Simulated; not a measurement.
**ZnPbF: from a guess to a relaxed structure**

Aim: relax a trial structure of ZnPbF and see where it ends.

Program: an electronic-structure code. Level of theory: DFT PBE, scalar-relativistic, plane waves, PAW. These are calculated values, not measurements.

3 further runs of the same task are left out: 2 that didn't finish, 1 set aside as unsound or not needed. Runs told in other sessions of the task aren't counted.

**1. The system as given**

It takes space group Pmmn (No. 59, orthorhombic). Conventional cell: a = 3.415 Å, b = 3.911 Å, c = 8.185 Å, α = 90.00°, β = 90.00°, γ = 90.00°. Zn (site symmetry mm2) has 4 F at 2.04 to 2.15 Å in its first shell of neighbours. Pb (site symmetry mm2) has 2 Zn at 2.44 Å in its first shell of neighbours. F (site symmetry mm2) has 4 Zn at 2.04 to 2.15 Å in its first shell of neighbours.

As a file:

```xyz
6
Lattice="3.4146 0.0000 0.0000 0.0000 3.9113 0.0000 0.0000 0.0000 8.1848" Properties=species:S:1:pos:R:3 pbc="T T T"
Zn    0.0000    1.9557    0.9396
Zn    1.7073    0.0000    7.2452
Pb    1.7073    1.9557    2.6838
Pb    0.0000    0.0000    5.5010
F     1.7073    1.9557    7.8099
F     0.0000    0.0000    0.3749
```

The cell is invented: species swapped into a database cell of VClO (Pmmn, No. 59), with Zn on the V sites, Pb on the Cl sites and F on the O sites. The dimensions are guesses.

**2. Probe: one point on a coarse mesh**

File input.yaml:

```yaml
crystal:
  lattice:
    - [3.41463879, 0.0, 0.0]
    - [0.0, 3.91131354, 0.0]
    - [0.0, 0.0, 8.18478565]
  atoms:
    - { symbol: Zn, position: [0.0, 0.5, 0.11479999] }
    - { symbol: Zn, position: [0.5, 0.0, 0.88520001] }
    - { symbol: Pb, position: [0.5, 0.5, 0.32789998] }
    - { symbol: Pb, position: [0.0, 0.0, 0.67210002] }
    - { symbol: F, position: [0.5, 0.5, 0.95420002] }
    - { symbol: F, position: [0.0, 0.0, 0.04579998] }
basis:
  ecutwfc: 420
kpoints:
  mp_grid: { grid: [6, 4, 2] }
hamiltonian:
  xc: pbe
scf:
  occupations: { method: gaussian, width: 0.1 }
  lower_state_search: "off"
output:
  forces: true
  stress: true
  eigenvalues: true
```

The run is started by

```bash
> dft run input.yaml --threads 1 --pin off --max-ram 2560MiB --backend cpu --events-out ev --progress --plain --runs-dir out
```

Output, shortened:

```text
Warning: RAYON_NUM_THREADS=1 ignored (pool sized by the plan → 1); use --threads N
[...]
Pseudopotentials: kind: paw
Pseudopotential: Zn, paw, valence charge 12, recommended cutoff 420 eV (normal), Zn.paw
Pseudopotential: Pb, paw, valence charge 14, recommended cutoff 420 eV (normal), Pb.paw
Pseudopotential: F, paw, valence charge 7, recommended cutoff 420 eV (normal), F.paw
Functional definition: PBE
[...]
Crystal: 6 atoms, lattice volume = 109.314 Å³
Basis set: ecut = 420 eV, 2161 PW (Γ), exchange–correlation on 48×54×120 points (8 copies of the dense FFT grid, shifted against one another)
Bands: 40, of which v1, the nominal top of the filled ones, is band 33 counted from 1 (32 counted from 0)
Symmetry: 8 space group operations
[...]
SCF converged after 9 iterations
Free energy (F): -32064.628752 eV
[...]
E sigma→0 (E₀):  -32064.618406 eV
Entropy (-TS):   -0.020691 eV (-3.449 meV/atom)
Fermi energy:    10.344727 eV
[...]
--- Forces (eV/Å), atoms counted from 1 ---
  atom   1  Zn     0.00000000     0.00000000    -1.50646661
  atom   2  Zn    -0.00000000    -0.00000000     1.50646661
  atom   3  Pb    -0.00000000     0.00000000     4.71430227
  atom   4  Pb     0.00000000    -0.00000000    -4.71430227
  atom   5  F     -0.00000000    -0.00000000     0.36921009
  atom   6  F      0.00000000     0.00000000    -0.36921009
[...]
--- Stress (GPa, compression-positive) ---
       22.507144       0.000000      -0.000000
        0.000000      11.342644       0.000000
       -0.000000       0.000000      27.166314
  P = ⅓ Tr σ = 20.3387 GPa (203.387 kbar)
--- Band table (eV; the first three rows and the last of 24) ---
[...]
```

Run time: 13 s. Hardware: 1 thread of Arm Neoverse N1, shared host; peak memory 0.4 GiB.

Read-out: pressure 20.3 GPa, largest force 4.71 eV/Å, gap on this mesh none (metal). A guess like this is first relaxed loosely on the coarse mesh.

**3. A loose first relaxation**

input.yaml: that of step 2 with these lines changed.

```diff
@@ -25 +25,6 @@
   eigenvalues: true
+relax:
+  adjacent_minimum: "off"
+  f_tol: 0.04
+  max_steps: 70
+  cell: { stress_tol: 0.4 }
```

The run is started by

```bash
> dft run input.yaml --threads 1 --pin off --max-ram 2560MiB --backend cpu --events-out ev --progress --plain --runs-dir out
```

Output:

```text
Warning: RAYON_NUM_THREADS=1 ignored (pool sized by the plan → 1); use --threads N
Engine: dft, aarch64-unknown-linux-gnu
[... 5 set-up lines as earlier in the session ...]
  parameter kappa = 0.804
  parameter beta = 0.06672455060314922
  exchange = pbe_x(kappa = kappa, mu = beta*pi^2/3)
  correlation = pbe_c(beta = beta)
Crystal: 6 atoms, lattice volume = 109.314 Å³
Basis set: ecut = 420 eV, 2161 PW (Γ), exchange–correlation on 48×54×120 points (8 copies of the dense FFT grid, shifted against one another)
Bands: 40, of which v1, the nominal top of the filled ones, is band 33 counted from 1 (32 counted from 0)
[... 1 set-up line as earlier in the session ...]
Space group: Pmmn (ITA 59), of the structure as read, at distance tolerance 4.8e-5 Å
k-points: 24 of 48
Non-local potential: Zn, projectors of the file, l = 0: 2, l = 1: 2, l = 2: 3, l = 3: 1
Non-local potential: Pb, projectors of the file, l = 0: 2, l = 1: 2, l = 2: 2, l = 3: 2
Non-local potential: F, projectors of the file, l = 0: 2, l = 1: 2, l = 2: 1
PAW form: soft (Blöchl's): semilocal exchange-correlation on the pseudo side does not see the compensation charge
PAW one-centre angular grid: Zn, 590 points (default); XC on 64 Gauss nodes
PAW one-centre angular grid: Pb, 590 points (default); XC on 64 Gauss nodes
PAW one-centre angular grid: F, 110 points (default); XC on 64 Gauss nodes
Initial density: superposition of atomic densities (neutral atoms: chi_scale 0, normalization atom), corrected by the library's trained network
Initial wavefunctions: pseudopotential atomic-orbital guess
Functional: x = pbe(κ = 0.804, μ = 0.2195149727645171), c = pbe(β = 0.06672455060314922)
SCF iter   1: F=—  HF=-32064.642650 eV  |F-HF|=—  |Δ(HF+E_count)|=         —  Δρ=4.66e-3  dr2=6.72e-2  ethr=1.77e-3  ⟨swp⟩=8.7  Hψ=4525  notcnv=0  defer=6
preconditioner: auto → Kerker (q_TF=auto, 2.508 Å⁻¹)  [metal: Δε(μ)=0.097 eV  Ē_g=15.083 eV  σ=0.100 eV  W_gap=0.43  n_scr=30 (ndim 8)  ℏωp=28.9 eV  f_vac=0.004  D(μ)=4.08/eV (n_scr^D=38)]
SCF iter   2: F=—  HF=-32064.637532 eV  |F-HF|=—  |Δ(HF+E_count)|=   5.12e-3  Δρ=2.80e-3  dr2=4.18e-2  ethr=1.02e-4  ⟨swp⟩=1.1  Hψ=1155  notcnv=0  defer=7
SCF iter   3: F=—  HF=-32064.631457 eV  |F-HF|=—  |Δ(HF+E_count)|=   6.07e-3  Δρ=2.25e-3  dr2=1.20e-2  ethr=6.34e-5  ⟨swp⟩=2.6  Hψ=1628  notcnv=0  defer=7
SCF iter   4: F=—  HF=-32064.629143 eV  |F-HF|=—  |Δ(HF+E_count)|=   2.31e-3  Δρ=1.13e-3  dr2=2.50e-3  ethr=1.82e-5  ⟨swp⟩=2.0  Hψ=1340  notcnv=0  defer=7
SCF iter   5: F=—  HF=-32064.628954 eV  |F-HF|=—  |Δ(HF+E_count)|=   1.89e-4  Δρ=7.24e-4  dr2=4.85e-4  ethr=3.79e-6  ⟨swp⟩=2.0  Hψ=1376  notcnv=0  defer=7
SCF iter   6: F=—  HF=-32064.628771 eV  |F-HF|=—  |Δ(HF+E_count)|=   1.83e-4  Δρ=1.93e-4  dr2=1.14e-4  ethr=7.35e-7  ⟨swp⟩=2.0  Hψ=1391  notcnv=0  defer=9
SCF iter   7: F=—  HF=-32064.628767 eV  |F-HF|=—  |Δ(HF+E_count)|=   3.87e-6  Δρ=8.60e-5  dr2=9.45e-6  ethr=1.72e-7  ⟨swp⟩=2.2  Hψ=1184  notcnv=0  defer=9
SCF iter   8: F=—  HF=-32064.628751 eV  |F-HF|=—  |Δ(HF+E_count)|=   1.56e-5  Δρ=1.86e-5  dr2=4.61e-7  ethr=1.43e-8  ⟨swp⟩=2.2  Hψ=1502  notcnv=0  defer=18
SCF iter   9: F=-32064.628752 eV  HF=-32064.628752 eV  |F-HF|=1.47e-8  |Δ(HF+E_count)|=   2.18e-7  Δρ=5.72e-6  dr2=6.68e-8  ethr=1.52e-10  ⟨swp⟩=10.9  Hψ=4619  notcnv=0
SCF 1 converged in 9 iterations: F = -32064.628752 eV  dr2 = 6.68e-8
relax step   1: F+E_penalty+E_count = -32064.62875166 eV  Δ(F+E_penalty+E_count) = +0.000e0 eV  max|allowed force component| = 4.714e0 eV/Å  Δτ_max = 0.0000 Å  P = +20.339 GPa  Ω = 109.314 Å³  (9 SCF iters, dr2 threshold 1.00e-7 eV, accepted)
Crystal: 6 atoms, lattice volume = 116.244 Å³
Basis set: ecut = 420 eV, 2283 PW (Γ), exchange–correlation on 48×54×120 points (8 copies of the dense FFT grid, shifted against one another)
Initial density: handed on by an earlier stage of this run
Initial wavefunctions: those handed on with the density
iter 1 solved again at ethr=2.92e-4 eV; its pass at ethr=3.10e-3 eV (dr2=1.93e-1 eV) is discarded
SCF iter   1: F=—  HF=-32066.699099 eV  |F-HF|=—  |Δ(HF+E_count)|=         —  Δρ=1.02e-2  dr2=1.93e-1  ethr=2.92e-4  ⟨swp⟩=1.1  Hψ=5137  notcnv=0
preconditioner: auto → LDOS  [metal: Δε(μ)=0.057 eV  Ē_g=14.628 eV  σ=0.100 eV  W_gap=0.29  n_scr=30 (ndim 8)  ℏωp=28.0 eV  f_vac=0.015  D(μ)=2.76/eV (n_scr^D=16)  β→1.0]
SCF iter   2: F=—  HF=-32066.651376 eV  |F-HF|=—  |Δ(HF+E_count)|=   4.77e-2  Δρ=6.91e-3  dr2=5.73e-2  ethr=2.92e-4  ⟨swp⟩=2.8  Hψ=1926  notcnv=0
SCF iter   3: F=—  HF=-32066.635796 eV  |F-HF|=—  |Δ(HF+E_count)|=   1.56e-2  Δρ=2.57e-3  dr2=7.03e-3  ethr=8.68e-5  ⟨swp⟩=2.0  Hψ=2019  notcnv=0  defer=34
SCF iter   4: F=—  HF=-32066.634583 eV  |F-HF|=—  |Δ(HF+E_count)|=   1.21e-3  Δρ=1.45e-3  dr2=1.84e-3  ethr=1.07e-5  ⟨swp⟩=2.0  Hψ=1642  notcnv=0  defer=34
SCF iter   5: F=—  HF=-32066.633593 eV  |F-HF|=—  |Δ(HF+E_count)|=   9.89e-4  Δρ=2.25e-4  dr2=4.45e-5  ethr=2.80e-6  ⟨swp⟩=2.0  Hψ=1395  notcnv=0  defer=34
SCF iter   6: F=—  HF=-32066.633703 eV  |F-HF|=—  |Δ(HF+E_count)|=   1.09e-4  Δρ=7.30e-5  dr2=7.50e-6  ethr=6.75e-8  ⟨swp⟩=2.0  Hψ=1666  notcnv=0  defer=34
SCF iter   7: F=—  HF=-32066.633708 eV  |F-HF|=—  |Δ(HF+E_count)|=   5.63e-6  Δρ=2.14e-5  dr2=9.90e-7  ethr=1.14e-8  ⟨swp⟩=2.0  Hψ=1492  notcnv=0  defer=34
SCF iter   8: F=-32066.633708 eV  HF=-32066.633708 eV  |F-HF|=2.48e-8  |Δ(HF+E_count)|=   3.28e-7  Δρ=5.74e-6  dr2=5.72e-8  ethr=9.09e-10  ⟨swp⟩=9.7  Hψ=4692  notcnv=0
SCF 2 converged in 8 iterations: F = -32066.633708 eV  dr2 = 5.72e-8
relax step   2: F+E_penalty+E_count = -32066.63370845 eV  Δ(F+E_penalty+E_count) = -2.005e0 eV  max|allowed force component| = 2.152e0 eV/Å  Δτ_max = 0.1947 Å  P = +8.800 GPa  Ω = 116.244 Å³  energy of the carried Pulay correction = -1.260e-2 eV  (8 SCF iters, dr2 threshold 6.00e-7 eV, accepted)
Crystal: 6 atoms, lattice volume = 118.731 Å³
Basis set: ecut = 420 eV, 2343 PW (Γ), exchange–correlation on 48×54×120 points (8 copies of the dense FFT grid, shifted against one another)
iter 1 solved again at ethr=3.50e-4 eV; its pass at ethr=3.10e-3 eV (dr2=2.31e-1 eV) is discarded
SCF iter   1: F=—  HF=-32067.454717 eV  |F-HF|=—  |Δ(HF+E_count)|=         —  Δρ=1.27e-2  dr2=2.28e-1  ethr=3.50e-4  ⟨swp⟩=1.1  Hψ=5266  notcnv=0
preconditioner: auto → LDOS  [insulator: Δε(μ)=0.127 eV  Ē_g=14.318 eV  σ=0.100 eV  W_gap=0.56  n_scr=30 (ndim 8)  ℏωp=27.7 eV  f_vac=0.035  D(μ)=1.71/eV (n_scr^D=6)  ε∞_Penn≈4.7  β→1.0]
SCF iter   2: F=—  HF=-32067.415041 eV  |F-HF|=—  |Δ(HF+E_count)|=   3.97e-2  Δρ=7.27e-3  dr2=6.03e-2  ethr=3.46e-4  ⟨swp⟩=3.0  Hψ=1949  notcnv=0
SCF iter   3: F=—  HF=-32067.396450 eV  |F-HF|=—  |Δ(HF+E_count)|=   1.86e-2  Δρ=1.84e-3  dr2=8.14e-3  ethr=9.14e-5  ⟨swp⟩=2.0  Hψ=2016  notcnv=0  defer=40
SCF iter   4: F=—  HF=-32067.394944 eV  |F-HF|=—  |Δ(HF+E_count)|=   1.51e-3  Δρ=9.02e-4  dr2=8.94e-4  ethr=1.23e-5  ⟨swp⟩=2.0  Hψ=1384  notcnv=0  defer=40
SCF iter   5: F=—  HF=-32067.394748 eV  |F-HF|=—  |Δ(HF+E_count)|=   1.96e-4  Δρ=4.11e-4  dr2=1.92e-4  ethr=1.36e-6  ⟨swp⟩=2.5  Hψ=1798  notcnv=0  defer=40
SCF iter   6: F=—  HF=-32067.394758 eV  |F-HF|=—  |Δ(HF+E_count)|=   9.98e-6  Δρ=9.80e-5  dr2=1.51e-5  ethr=2.91e-7  ⟨swp⟩=2.0  Hψ=1366  notcnv=0  defer=40
SCF iter   7: F=—  HF=-32067.394759 eV  |F-HF|=—  |Δ(HF+E_count)|=   9.32e-7  Δρ=2.02e-5  dr2=7.31e-7  ethr=2.28e-8  ⟨swp⟩=2.5  Hψ=1446  notcnv=0  defer=40
SCF iter   8: F=-32067.394759 eV  HF=-32067.394759 eV  |F-HF|=2.44e-9  |Δ(HF+E_count)|=   1.16e-7  Δρ=5.52e-6  dr2=2.84e-8  ethr=9.09e-10  ⟨swp⟩=9.8  Hψ=4641  notcnv=0
SCF 3 converged in 8 iterations: F = -32067.394759 eV  dr2 = 2.84e-8
relax step   3: F+E_penalty+E_count = -32067.39475871 eV  Δ(F+E_penalty+E_count) = -7.611e-1 eV  max|allowed force component| = 6.362e-1 eV/Å  Δτ_max = 0.1997 Å  P = +4.773 GPa  Ω = 118.731 Å³  energy of the carried Pulay correction = -1.693e-2 eV  (8 SCF iters, dr2 threshold 6.00e-7 eV, accepted)
[... 13 lines left out ...]
relax step   4: F+E_penalty+E_count = -32067.68894056 eV  Δ(F+E_penalty+E_count) = -2.942e-1 eV  max|allowed force component| = 3.065e-1 eV/Å  Δτ_max = 0.1376 Å  P = +1.418 GPa  Ω = 121.330 Å³  energy of the carried Pulay correction = -2.136e-2 eV  (8 SCF iters, dr2 threshold 6.00e-7 eV, accepted)
[... 11 lines left out ...]
relax step   5: F+E_penalty+E_count = -32067.73170978 eV  Δ(F+E_penalty+E_count) = -4.277e-2 eV  max|allowed force component| = 5.505e-2 eV/Å  Δτ_max = 0.0632 Å  P = +0.252 GPa  Ω = 122.511 Å³  energy of the carried Pulay correction = -2.334e-2 eV  (6 SCF iters, dr2 threshold 6.00e-7 eV, accepted)
[... 11 lines left out ...]
relax step   6: F+E_penalty+E_count = -32067.73175108 eV  Δ(F+E_penalty+E_count) = -4.130e-5 eV  max|allowed force component| = 4.682e-2 eV/Å  Δτ_max = 0.0130 Å  P = +0.045 GPa  Ω = 123.330 Å³  energy of the carried Pulay correction = -2.470e-2 eV  (6 SCF iters, dr2 threshold 1.89e-7 eV, accepted)
[... 9 lines left out ...]
relax step   7: F+E_penalty+E_count = -32067.73203744 eV  Δ(F+E_penalty+E_count) = -2.864e-4 eV  max|allowed force component| = 6.656e-3 eV/Å  Δτ_max = 0.0056 Å  P = -0.032 GPa  Ω = 123.469 Å³  energy of the carried Pulay correction = -2.493e-2 eV  (5 SCF iters, dr2 threshold 1.37e-7 eV, accepted)
[... 12 lines left out ...]
relax step   8: F+E_penalty+E_count = -32067.80968153 eV  Δ(F+E_penalty+E_count) = -7.764e-2 eV  max|allowed force component| = 1.249e-2 eV/Å  Δτ_max = 0.0000 Å  P = +0.839 GPa  Ω = 123.469 Å³  stress off target by 1.44e0 GPa  SCF on the basis re-selected at this cell (its energy is not comparable with the rows above)  (7 SCF iters)
[... 12 lines left out ...]
relax step   9: F+E_penalty+E_count = -32067.81639883 eV  Δ(F+E_penalty+E_count) = -6.717e-3 eV  max|allowed force component| = 2.249e-2 eV/Å  Δτ_max = 0.0061 Å  P = -0.012 GPa  Ω = 125.093 Å³  energy of the carried Pulay correction = -2.437e-3 eV  (6 SCF iters, dr2 threshold 6.00e-7 eV, accepted)
Basis set: ecut = 420 eV, 2437 PW (Γ), exchange–correlation on 54×50×120 points (8 copies of the dense FFT grid, shifted against one another)
iter 1 solved again at ethr=1.54e-7 eV; its pass at ethr=3.10e-3 eV (dr2=1.02e-4 eV) is discarded
SCF iter   1: F=—  HF=-32067.818159 eV  |F-HF|=—  |Δ(HF+E_count)|=         —  Δρ=2.51e-4  dr2=4.62e-6  ethr=1.54e-7  ⟨swp⟩=3.0  Hψ=6791  notcnv=0
preconditioner: auto → LDOS  [insulator: Δε(μ)=0.200 eV  Ē_g=13.953 eV  σ=0.100 eV  W_gap=0.73  n_scr=30 (ndim 8)  ℏωp=27.0 eV  f_vac=0.036  D(μ)=0.98/eV (n_scr^D=2)  ε∞_Penn≈4.7  β→1.0]
SCF iter   2: F=—  HF=-32067.819317 eV  |F-HF|=—  |Δ(HF+E_count)|=   1.16e-3  Δρ=7.35e-5  dr2=3.79e-6  ethr=7.00e-9  ⟨swp⟩=2.0  Hψ=1755  notcnv=0
SCF iter   3: F=—  HF=-32067.819315 eV  |F-HF|=—  |Δ(HF+E_count)|=   2.51e-6  Δρ=3.69e-5  dr2=1.00e-6  ethr=5.74e-9  ⟨swp⟩=2.0  Hψ=1746  notcnv=0
SCF iter   4: F=—  HF=-32067.819316 eV  |F-HF|=—  |Δ(HF+E_count)|=   1.24e-6  Δρ=1.29e-5  dr2=1.11e-7  ethr=1.52e-9  ⟨swp⟩=2.0  Hψ=1360  notcnv=0
SCF iter   5: F=-32067.819316 eV  HF=-32067.819316 eV  |F-HF|=1.78e-8  |Δ(HF+E_count)|=   9.40e-8  Δρ=2.21e-6  dr2=3.63e-9  ethr=5.82e-12  ⟨swp⟩=4.8  Hψ=4522  notcnv=0
SCF 10 converged in 5 iterations: F = -32067.819316 eV  dr2 = 3.63e-9
relax step  10: F+E_penalty+E_count = -32067.81931611 eV  Δ(F+E_penalty+E_count) = -2.917e-3 eV  max|allowed force component| = 2.244e-2 eV/Å  Δτ_max = 0.0000 Å  P = -0.001 GPa  Ω = 125.093 Å³  stress off target by 1.03e-1 GPa  SCF on the basis re-selected at this cell (its energy is not comparable with the rows above)  (5 SCF iters)
basis re-selected at this cell: Δ(F+E_penalty+E_count) = -2.917e-3 eV, ΔP = +0.010 GPa vs the last step (what re-selecting the basis moved, of the pressure what is left beyond the Pulay correction that the steps carried, after the strain that the cell walked since its last selection, with what the two solves' SCF thresholds leave and, on support functions, any second-order correction that the steps lacked; it is no measure of the basis error at this ecutwfc). The dense FFT grid was sized anew with the basis: this SCF ran on 27×25×60 points, the steps before it on 27×27×60, so part of this shift can come from that change (see relax.cell in the input reference). This SCF's stress stands 1.03e-1 GPa from its target on what of the cell is left free (relax.cell.stress_tol is 4.00e-1 GPa) and its largest allowed force component is 2.24e-2 eV/Å (relax.f_tol is 4.00e-2 eV/Å): within both
SCF converged after 5 iterations
Free energy (F): -32067.819316 eV
Harris-Foulkes:  -32067.819316 eV  (|F-HF|=1.78e-8)
Internal energy: -32067.814410 eV  (E = F + TS)
E sigma→0 (E₀):  -32067.816863 eV
Entropy (-TS):   -0.004906 eV (-0.818 meV/atom)
Fermi energy:    8.229336 eV
--- Per-component energies (eV) ---
  E_band       = -149.993165
  E_kinetic    = 1250.142583
  E_local      = -7520.880294  (includes V_loc(G=0)·N_el)
  E_nonlocal   = 2080.754351
  E_hartree    = 3108.340178
  E_xc         = -871.031541
  E_vxc        = -567.584703  (∫ρ·V_xc dr)
  E_paw        = -24875.706282  (= ΣΔE_a)
  E_vpaw       = -1609.109285  (= ΣTr[D̂ρ^β])
  E_aug_tail   = 0.003442  (compensation charges beyond the density's cutoff)
  E_ewald      = -5239.436846
  E_smearing   = -0.004906  (= −TS)
  E_closure    = -0.000000  (closes the sum)
  Σ components = -32067.819316   (vs F -32067.819316, Δ=0.00e0)
--- Forces (eV/Å), atoms counted from 1 ---
  atom   1  Zn     0.00000000     0.00000000     0.00135112
  atom   2  Zn    -0.00000000    -0.00000000    -0.00135112
  atom   3  Pb     0.00000000     0.00000000     0.01887569
  atom   4  Pb    -0.00000000    -0.00000000    -0.01887569
  atom   5  F      0.00000000     0.00000000     0.02244364
  atom   6  F     -0.00000000    -0.00000000    -0.02244364
  max |Σ_I F_I| component: 3.47e-18 eV/Å
--- Stress (GPa, compression-positive) ---
       -0.028210       0.000000       0.000000
        0.000000       0.102980      -0.000000
        0.000000      -0.000000      -0.078885
  P = ⅓ Tr σ = -0.0014 GPa (-0.014 kbar)
--- Band table (eV; the first three rows and the last of 24) ---
  k-point 0: bands = ["-16.5663", "-15.8158", "-8.8358", "-8.7725", "-8.7603", "-8.7414", "-8.6928", "-8.6765", "-8.5978", "-8.5429", "-8.5359", "-8.5209", "-2.5859", "-0.3568", "0.0272", "0.3172", "0.5341", "0.6960", "0.9290", "1.1591", "1.2839", "1.2866", "1.3378", "1.3516", "2.4269", "2.4447", "2.6438", "3.4758", "3.5325", "3.5657", "4.7222", "8.4409", "9.5345", "10.0599", "10.1835", "12.1110", "12.3017", "12.8899", "13.9893", "14.1453"]
  k-point 1: bands = ["-16.5663", "-15.8158", "-8.8358", "-8.7722", "-8.7603", "-8.7414", "-8.6928", "-8.6766", "-8.5982", "-8.5429", "-8.5360", "-8.5209", "-2.6196", "-0.0209", "0.0275", "0.3184", "0.3961", "0.6483", "0.9282", "1.1542", "1.2866", "1.2984", "1.3352", "1.3378", "1.9363", "2.4337", "2.6465", "3.4748", "3.5317", "3.5915", "6.1267", "6.7186", "9.4651", "10.0186", "11.2362", "11.9035", "12.3811", "13.0889", "13.9395", "14.4019"]
  k-point 2: bands = ["-16.4485", "-15.9162", "-8.7961", "-8.7686", "-8.7394", "-8.7281", "-8.7039", "-8.6685", "-8.6041", "-8.5735", "-8.5261", "-8.5221", "-1.9454", "-0.1215", "0.2274", "0.4295", "0.6163", "0.8247", "1.0067", "1.0124", "1.2968", "1.3014", "1.3167", "1.4061", "2.1705", "2.4198", "2.5663", "2.5997", "3.3803", "3.3864", "5.5464", "6.4231", "9.1553", "9.2188", "10.2147", "11.6679", "12.3175", "13.2432", "13.5671", "14.1831"]
  k-point 23: bands = ["-16.1493", "-16.1493", "-8.8367", "-8.8367", "-8.7491", "-8.7491", "-8.5778", "-8.5778", "-8.5454", "-8.5454", "-8.5410", "-8.5410", "-0.0863", "-0.0863", "0.5715", "0.5715", "1.0300", "1.0300", "1.2281", "1.2281", "1.2963", "1.2963", "1.4902", "1.4902", "1.5851", "1.5851", "2.4453", "2.4453", "3.8163", "3.8163", "5.2633", "5.2633", "7.9221", "7.9221", "8.5545", "8.5545", "11.4355", "11.4355", "12.3165", "12.3165"]
--- Relaxed structure (8 steps of the walk, 8 accepted, 2 SCFs on fresh bases) ---
  F+E_penalty+E_count = -32067.81931611 eV   max|allowed force component| = 2.244e-2 eV/Å   (the final SCF, on the basis selected at the relaxed cell)
  cell:  # Å, volume = 125.0934 Å³
    - [3.8081594326960744, -1.0117731026330138e-32, -3.662159481812747e-17]
    - [-1.2244202633626633e-32, 3.7231505304472297, 1.0240431022916775e-32]
    - [-8.778085243608566e-17, 2.1429049864967882e-32, 8.82284785803345]
  atoms:
    - { symbol: Zn, position: [-2.7290643984558513e-18, 0.49999999999999994, 0.1353102426029867] }
    - { symbol: Zn, position: [0.5000000000000001, 4.087944044614955e-34, 0.8646897573970133] }
    - { symbol: Pb, position: [0.5000000000000001, 0.49999999999999994, 0.3848469223782286] }
    - { symbol: Pb, position: [7.577277377008482e-18, -3.074934071200338e-33, 0.6151530776217713] }
    - { symbol: F, position: [0.5000000000000001, 0.49999999999999994, 0.9854571075656015] }
    - { symbol: F, position: [4.1590226374041705e-18, -3.0518528312997516e-34, 0.014542892434398734] }
```

It took 2.3 min on 1 thread of Arm Neoverse N1, shared host; peak memory 0.44 GiB.

Step by step:

| step | energy from step 1 (eV/cell) | largest force component (eV/Å) | pressure (GPa) | volume (Å³) |
| --- | --- | --- | --- | --- |
| 1 | 0.0000 | 4.7143 | 20.34 | 109.31 |
| 2 | -2.0050 | 2.1518 | 8.80 | 116.24 |
| 3 | -2.7660 | 0.6362 | 4.77 | 118.73 |
| 4 | -3.0602 | 0.3065 | 1.42 | 121.33 |
| 5 | -3.1030 | 0.0550 | 0.25 | 122.51 |
| 6 | -3.1030 | 0.0468 | 0.04 | 123.33 |
| 7 | -3.1033 | 0.0067 | -0.03 | 123.47 |
| 8 | -3.1809 | 0.0125 | 0.84 | 123.47 |
| 9 | -3.1876 | 0.0225 | -0.01 | 125.09 |
| 10 | -3.1906 | 0.0224 | 0.00 | 125.09 |

Step 1 is the start. Steps 8, 10 each repeat the geometry before them on a plane-wave basis chosen anew, so the energy can jump there without any move.

|  | before | after | change |
| --- | --- | --- | --- |
| a (Å) | 3.415 | 3.808 | +11.5 % |
| b (Å) | 3.911 | 3.723 | -4.8 % |
| c (Å) | 8.185 | 8.823 | +7.8 % |
| volume (Å³/atom) | 18.22 | 20.85 | +14.4 % |
| shortest distance (Å) | 2.036 | 2.145 | +5.4 % |
| space group (0.01 Å) | Pmmn | Pmmn | same |

The run keeps the 8 symmetry operations of the start, so it could not have lowered the symmetry.

[end of part 1 of 3]
